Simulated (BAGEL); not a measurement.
# ZrO (SMILES [O][Zr]) at HF/STO-3G (density fitting with AutoAux)

What is the adiabatic singlet–triplet gap of ZrO at HF/STO-3G (density fitting with AutoAux)? 

Program for the calculation: BAGEL 1.2.2.

3 further runs of the same task are left out: 1 that didn't finish, 2 set aside as unsound or not needed.

**1. Starting point**

ZrO has 2 atoms, charge 0, and is taken as a singlet. As SMILES, `[O][Zr]`. All atoms were displaced at random from a relaxed shape. The run starts from this shape.

Bond lengths: O1–Zr2 1.704 Å.

**2. A geometry optimisation at HF/STO-3G (density fitting with AutoAux)**

The input, input.json:

```json
{ "bagel" : [

{
  "title" : "molecule",
  "basis" : "sto-3g.json",
  "df_basis" : "sto-3g-autoaux.json",
  "angstrom" : true,
  "geometry" : [
    { "atom" : "O", "xyz" : [       0.027792,       0.010223,      -0.013902 ] },
    { "atom" : "Zr", "xyz" : [      -0.003568,      -0.029038,       1.688904 ] }
  ]
},

{
  "title" : "optimize",
  "algorithm" : "nr",
  "internal" : false,
  "maxiter" : 40,
  "method" : [
    { "title" : "hf", "charge" : 0 }
  ]
}

]}
```

The basis set STO-3G is read from a file made from the Basis Set Exchange's data (not shown).

Launch:

```sh
$ BAGEL_NUM_THREADS=1 BAGEL input.json > input.out
```

The log of the run:

```text
* using 1 threads per process

  ===============================================================
  ===============================================================

  *** Geometry ***

  { "atom" : "O", "xyz" : [      0.052519,      0.019319,     -0.026271 ] },
  { "atom" : "Zr", "xyz" : [     -0.006743,     -0.054874,      3.191566 ] },

  Number of auxiliary basis functions:      414

  Since a DF basis is specified, we compute 2- and 3-index integrals:
    o Being stored without compression. Storage requirement is 0.003 GB

  Number of basis functions:       32
  Number of electrons      :       48

    * METHOD: MOLECULE                             0.10

    * Use approximate Hessian for optimization

  *** RHF ***

  === Nuclear Repulsion ===
    99.4024144937

      * DIIS with orbital gradients will be used.

  === RHF iteration (sto-3g.json) ===
      0      -3576.77357910          0.02794722           0.02
      1      -3576.37551863          0.06188773           0.02
      2      -3576.99328208          0.00457864           0.02
      3      -3576.99878892          0.00072957           0.02
      4      -3576.99928947          0.00025481           0.02
      5      -3576.99932005          0.00006204           0.02
      6      -3576.99932184          0.00001559           0.02
      7      -3576.99932200          0.00000265           0.02
      8      -3576.99932201          0.00000079           0.02
      9      -3576.99932201          0.00000019           0.02
     10      -3576.99932201          0.00000006           0.02
     11      -3576.99932201          0.00000000           0.02
    * SCF iteration converged.

    * Permanent dipole moment:
           (    0.023857,     0.029868,    -1.295410) a.u.

  * Nuclear energy gradient

    o Atom   0
        x         -0.0008762719
        y         -0.0010970444
        z          0.0475803915
    o Atom   1
        x          0.0008762719
        y          0.0010970444
        z         -0.0475803940
  * Gradient computed with                              0.41

  === Convergence status ===

                         Maximum     Tolerance   Converged?
  * Gradient            0.047580      0.000010           No
  * Displacement        0.047580      0.000040           No
  * Energy change   -3576.999322      0.000001           No

  *** Geometry optimization started ***
     iter         energy               grad rms       time

      1      -3576.99932201          0.02748251        0.72
      2      -3577.00016377          0.01575015        0.71
      3      -3577.00067409          0.00104905        0.71
      4      -3577.00067624          0.00004425        0.66
      5      -3577.00067625          0.00000013        0.61

  *** Geometry ***

  { "atom" : "O", "xyz" : [      0.053411,      0.020435,     -0.074703 ] },
  { "atom" : "Zr", "xyz" : [     -0.006921,     -0.055097,      3.201252 ] },

    * METHOD: OPTIMIZE                             3.42

  ===============================================================
```

Run time: 3.9 s. Hardware: 1 thread of Arm Neoverse V1, shared host.

Steps, from the record of the run:

```csv
step,energy from the first frame kept (eV),largest force (eV/Å)
0,0.0000,2.4477
1,-0.0229,1.4028
2,-0.0368,0.0934
3,-0.0369,0.0039
4,-0.0369,0.0000
```

After the run. Bond lengths: O1–Zr2 1.734 Å.

**3. The triplet**

The input, calc.json:

```json
{ "bagel": [

{
  "title": "molecule",
  "basis": "sto-3g.json",
  "df_basis": "sto-3g-autoaux.json",
  "angstrom": "true",
  "geometry": [
    { "atom": "O", "xyz": [    0.027792,    0.010223,   -0.013902 ] },
    { "atom": "Zr", "xyz": [   -0.003568,   -0.029038,    1.688904 ] }
  ]
},
{
  "title": "optimize",
  "algorithm": "nr",
  "internal": "false",
  "maxiter": 40,
  "method": [
    {
      "title": "uhf",
      "nopen": 2
    }
  ]
}

]}
```

The basis set STO-3G is read from a file made from the Basis Set Exchange's data (not shown).

Launch:

```sh
$ BAGEL_NUM_THREADS=1 BAGEL calc.json > calc.out
```

The log of the run:

```text
* using 1 threads per process

  ===============================================================
  ===============================================================

  *** Geometry ***

  { "atom" : "O", "xyz" : [      0.052519,      0.019319,     -0.026271 ] },
  { "atom" : "Zr", "xyz" : [     -0.006743,     -0.054874,      3.191566 ] },

  Number of auxiliary basis functions:      414

  Since a DF basis is specified, we compute 2- and 3-index integrals:
    o Being stored without compression. Storage requirement is 0.003 GB

  Number of basis functions:       32
  Number of electrons      :       48

    * METHOD: MOLECULE                             0.10

    * Use approximate Hessian for optimization

  *** Open-shell HF ***

  === Nuclear Repulsion ===
    99.4024144937

      * DIIS with orbital gradients will be used.

  === UHF iteration (sto-3g.json) ===
      0      -3576.81388909          0.05238602           0.03
      1      -3576.51840201          0.10979924           0.03
      2      -3576.64020743          0.06965704           0.03
      3      -3577.01167683          0.01264550           0.03
      4      -3577.02144881          0.00109106           0.03
      5      -3577.02227872          0.00039547           0.03
      6      -3577.02282756          0.00021222           0.03
      7      -3577.02333826          0.00017911           0.03
      8      -3577.02370136          0.00011670           0.03
      9      -3577.02403268          0.00011350           0.03
     10      -3577.02400067          0.00011757           0.03
     11      -3577.02407927          0.00006523           0.03
     12      -3577.02407481          0.00003010           0.03
     13      -3577.02407998          0.00003055           0.03
     14      -3577.02408160          0.00001731           0.03
     15      -3577.02408182          0.00000371           0.03
     16      -3577.02408185          0.00000041           0.03
     17      -3577.02408185          0.00000012           0.03
     18      -3577.02408185          0.00000007           0.03
     19      -3577.02408185          0.00000001           0.03
    * SCF iteration converged.

    * S^2 (UHF) is 2.1235

    * Permanent dipole moment:
           (    0.028142,     0.035232,    -1.528062) a.u.

  * Gradient computed with                              0.44

  === Convergence status ===

                         Maximum     Tolerance   Converged?
  * Gradient            0.058975      0.000010           No
  * Displacement        0.058975      0.000040           No
  * Energy change   -3577.024082      0.000001           No

  *** Geometry optimization started ***
     iter         energy               grad rms       time

      1      -3577.02408185          0.03406383        1.18
      2      -3577.02668709          0.00550302        1.09
      3      -3577.02678145          0.00108159        1.00
      4      -3577.02678504          0.00005072        0.93
      5      -3577.02678505          0.00000031        0.83

  *** Geometry ***

  { "atom" : "O", "xyz" : [      0.054019,      0.021196,     -0.107697 ] },
  { "atom" : "Zr", "xyz" : [     -0.007042,     -0.055249,      3.207851 ] },

    * METHOD: OPTIMIZE                             5.03

  ===============================================================
```

It took 5.4 s on 1 thread of Arm Neoverse V1, shared host.

Step by step:

```
step  energy from the first frame kept (eV)  largest force (eV/Å)
   0                                 0.0000                3.0339
   1                                -0.0709                0.4901
   2                                -0.0735                0.0963
   3                                -0.0736                0.0045
   4                                -0.0736                0.0000
```

After the run. Bond lengths: O1–Zr2 1.755 Å.

**4. Summary of results**

At HF/STO-3G (density fitting with AutoAux):

```
                                                              quantity           value
                                      singlet: total energy at the end  -3577.00068 Eh
                                                  singlet: bond length         1.734 Å
                                      triplet: total energy at the end  -3577.02679 Eh
                                                  triplet: bond length         1.755 Å
adiabatic energy of the triplet above the singlet (no zero-point term)       -0.710 eV
```

In a minimal basis such a difference can be off by several eV, whatever the method. The optimisation (singlet) took 5 steps and changed the energy by -0.037 eV. Relativity is left out (singlet) although the molecule holds a heavy atom. The optimisation (triplet) took 5 steps and changed the energy by -0.074 eV. Relativity is left out (triplet) although the molecule holds a heavy atom.
